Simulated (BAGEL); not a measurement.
# BF3 (SMILES FB(F)F) at FCI/STO-3G (density fitting with cc-pvqz-jkfit)

Aim: the vertical electron affinity of BF3 at FCI/STO-3G (density fitting with cc-pvqz-jkfit), from 2 runs. 

The results are computed with BAGEL 1.2.2.

### 1 The structure to begin with

BF3 has 4 atoms, charge 0, and is taken as a singlet. As SMILES, `FB(F)F`. The shape is that of a PBE0-D4/def2-TZVP optimisation.

Bond lengths: F1–B2 1.311 Å, B2–F3 1.311 Å, B2–F4 1.311 Å. Angles: F1–B2–F3 120.0°, F1–B2–F4 120.0°, F3–B2–F4 120.0°.

### 2 A single-point energy at FCI/STO-3G (density fitting with cc-pvqz-jkfit)

File fci.json:

```json
{ "bagel": [

{
  "title": "molecule",
  "basis": "sto-3g",
  "df_basis": "cc-pvqz-jkfit",
  "angstrom": true,
  "geometry": [
    { "atom": "F", "xyz": [    0.543870,    0.210740,    1.174280 ] },
    { "atom": "B", "xyz": [    0.000020,    0.000000,    0.000010 ] },
    { "atom": "F", "xyz": [   -0.265170,   -1.223510,   -0.389620 ] },
    { "atom": "F", "xyz": [   -0.278730,    1.012770,   -0.784660 ] }
  ]
},
{ "title": "hf" },
{ "title": "fci", "nstate": 1, "ncore": 4 }

]}
```

Launch:

```bash
$ BAGEL_NUM_THREADS=1 BAGEL fci.json > fci.out
```

Log:

```text
* using 1 threads per process

  ===============================================================
  ===============================================================

  *** Geometry ***

  { "atom" : "F", "xyz" : [      1.027765,      0.398241,      2.219068 ] },
  { "atom" : "B", "xyz" : [      0.000038,      0.000000,      0.000019 ] },
  { "atom" : "F", "xyz" : [     -0.501099,     -2.312099,     -0.736275 ] },
  { "atom" : "F", "xyz" : [     -0.526723,      1.913858,     -1.482793 ] },

  Number of auxiliary basis functions:      424

  Since a DF basis is specified, we compute 2- and 3-index integrals:
    o Being stored without compression. Storage requirement is 0.001 GB

  Number of basis functions:       20
  Number of electrons      :       32

    * METHOD: MOLECULE                             0.11

  *** RHF ***

  === Nuclear Repulsion ===
   111.1091462708

      * DIIS with orbital gradients will be used.

  === RHF iteration (sto-3g) ===
      0       -318.55841790          0.03008005           0.01
      1       -318.65868168          0.00574596           0.01
      2       -318.66190825          0.00077522           0.01
      3       -318.66202547          0.00007945           0.01
      4       -318.66202693          0.00001504           0.01
      5       -318.66202698          0.00000295           0.01
      6       -318.66202698          0.00000040           0.01
      7       -318.66202698          0.00000004           0.01
      8       -318.66202698          0.00000000           0.01
    * SCF iteration converged.

    * Permanent dipole moment:
           (   -0.000057,    -0.000002,    -0.000030) a.u.

    * METHOD: HF                                   0.10

  ---------------------------
        FCI calculation
  ---------------------------

  Performs exactly the same way as Knowles & Handy 1984 CPL

  o alpha-beta strings
      length:          3640
  o size of the space
      determinant space:  3312400
      spin-adapted space: 866320

  o single displacement lists (alpha)
      length:        109200
  o single displacement lists (beta)
      length:        109200

     guess   0:   closed 111111111111....     open ................

  === FCI iteration ===

      0  0      -318.66202698     2.74e-04     10.87
      1  0      -318.75836264     1.32e-04     10.80
      2  0      -318.77541229     5.66e-05     11.17
      3  0      -318.77782859     2.73e-05     10.78
      4  0      -318.77834153     1.07e-05     11.27
      5  0      -318.77840995     4.75e-06     10.90
      6  0      -318.77842376     2.28e-06     11.30
      7  0      -318.77842623     8.05e-07     11.24
      8  0      -318.77842661     3.88e-07     11.17
      9  0      -318.77842668     1.70e-07     11.19
     10  0      -318.77842669     6.10e-08     11.41
     11  0      -318.77842670     2.49e-08     11.35
     12  0      -318.77842670     1.04e-08     11.19
     13  0      -318.77842670     4.20e-09     11.00
     14  0      -318.77842670     1.70e-09     10.95
     15  0      -318.77842670     7.61e-10     11.25
     16  0      -318.77842670     3.26e-10     11.40
     17  0      -318.77842670     1.52e-10     11.32
     18  0 *    -318.77842670     6.86e-11     10.53

     * ci vector, state   0, <S^2> = 0.0000
       222222222222....    -0.9661718146
       222222a22222b...     0.0558361148
       222222b22222a...     0.0558361148

    * METHOD: FCI                                213.85

  ===============================================================
```

Wall time 3.6 min (1 thread of Arm Neoverse V1, shared host); peak memory 7.8 GiB.

### 3 The doublet anion at the same level

File job.json:

```json
{ "bagel": [

{
  "title": "molecule",
  "basis": "sto-3g",
  "df_basis": "cc-pvqz-jkfit",
  "angstrom": true,
  "geometry": [
    { "atom": "F", "xyz": [       0.543870,       0.210740,       1.174280 ] },
    { "atom": "B", "xyz": [       0.000020,       0.000000,       0.000010 ] },
    { "atom": "F", "xyz": [      -0.265170,      -1.223510,      -0.389620 ] },
    { "atom": "F", "xyz": [      -0.278730,       1.012770,      -0.784660 ] }
  ]
},

{
  "title": "hf"
},

{
  "title": "fci",
  "nstate": 1,
  "charge": -1,
  "ncore": 4,
  "nspin": 1
}

]}
```

Launch:

```bash
$ BAGEL_NUM_THREADS=1 BAGEL job.json > job.out
```

Log:

```text
* using 1 threads per process

  ===============================================================
  ===============================================================

  *** Geometry ***

  { "atom" : "F", "xyz" : [      1.027765,      0.398241,      2.219068 ] },
  { "atom" : "B", "xyz" : [      0.000038,      0.000000,      0.000019 ] },
  { "atom" : "F", "xyz" : [     -0.501099,     -2.312099,     -0.736275 ] },
  { "atom" : "F", "xyz" : [     -0.526723,      1.913858,     -1.482793 ] },

  Number of auxiliary basis functions:      424

  Since a DF basis is specified, we compute 2- and 3-index integrals:
    o Being stored without compression. Storage requirement is 0.001 GB

  Number of basis functions:       20
  Number of electrons      :       32

    * METHOD: MOLECULE                             0.11

  *** RHF ***

  === Nuclear Repulsion ===
   111.1091462708

      * DIIS with orbital gradients will be used.

  === RHF iteration (sto-3g) ===
      0       -318.55841790          0.03008005           0.01
      1       -318.65868168          0.00574596           0.01
      2       -318.66190825          0.00077522           0.01
      3       -318.66202547          0.00007945           0.01
      4       -318.66202693          0.00001504           0.01
      5       -318.66202698          0.00000295           0.01
      6       -318.66202698          0.00000040           0.01
      7       -318.66202698          0.00000004           0.01
      8       -318.66202698          0.00000000           0.01
    * SCF iteration converged.

    * Permanent dipole moment:
           (   -0.000057,    -0.000002,    -0.000030) a.u.

    * METHOD: HF                                   0.11

  ---------------------------
        FCI calculation
  ---------------------------

  Performs exactly the same way as Knowles & Handy 1984 CPL

  o alpha-beta strings
      length:          2380
  o size of the space
      determinant space:  1019200
      spin-adapted space: 495040

  o single displacement lists (alpha)
      length:         29120
  o single displacement lists (beta)
      length:        109200

     guess   0:   closed 111111111111....     open ............1...

  === FCI iteration ===

      0  0      -318.32067655     4.44e-04      3.43
      1  0      -318.39490405     1.85e-04      3.44
      2  0      -318.40557197     6.94e-05      3.30
      3  0      -318.40663629     2.51e-05      3.32
      4  0      -318.40676591     8.71e-06      3.38
      5  0      -318.40678004     3.36e-06      3.52
      6  0      -318.40678180     1.15e-06      3.33
      7  0      -318.40678204     4.25e-07      3.47
      8  0      -318.40678206     1.70e-07      3.46
      9  0      -318.40678207     5.43e-08      3.32
     10  0      -318.40678207     1.99e-08      3.44
     11  0      -318.40678207     7.80e-09      3.51
     12  0      -318.40678207     2.86e-09      3.52
     13  0      -318.40678207     1.01e-09      3.58
     14  0      -318.40678207     3.85e-10      3.46
     15  0      -318.40678207     1.43e-10      3.47
     16  0 *    -318.40678207     5.43e-11      3.17

     * ci vector, state   0, <S^2> = 0.7500
       222222222222a...    -0.9789193572

    * METHOD: FCI                                 58.94

  ===============================================================
```

Run time: 59 s. Hardware: 1 thread of Arm Neoverse V1, shared host; peak memory 2.4 GiB.

### 4 What came out

At FCI/STO-3G (density fitting with cc-pvqz-jkfit), 4 core orbitals frozen:

| quantity | value |
| --- | --- |
| singlet BF3: total energy | -318.77843 Eh |
| doublet anion: total energy | -318.40678 Eh |
| vertical electron affinity (to the doublet anion) | -10.113 eV |

In words: The anion lies 10.11 eV (233 kcal/mol) above the neutral: the electron isn't bound at this level, and such a value depends on the basis. Without diffuse functions anions come out too high. In a minimal basis such a difference can be off by several eV, whatever the method.
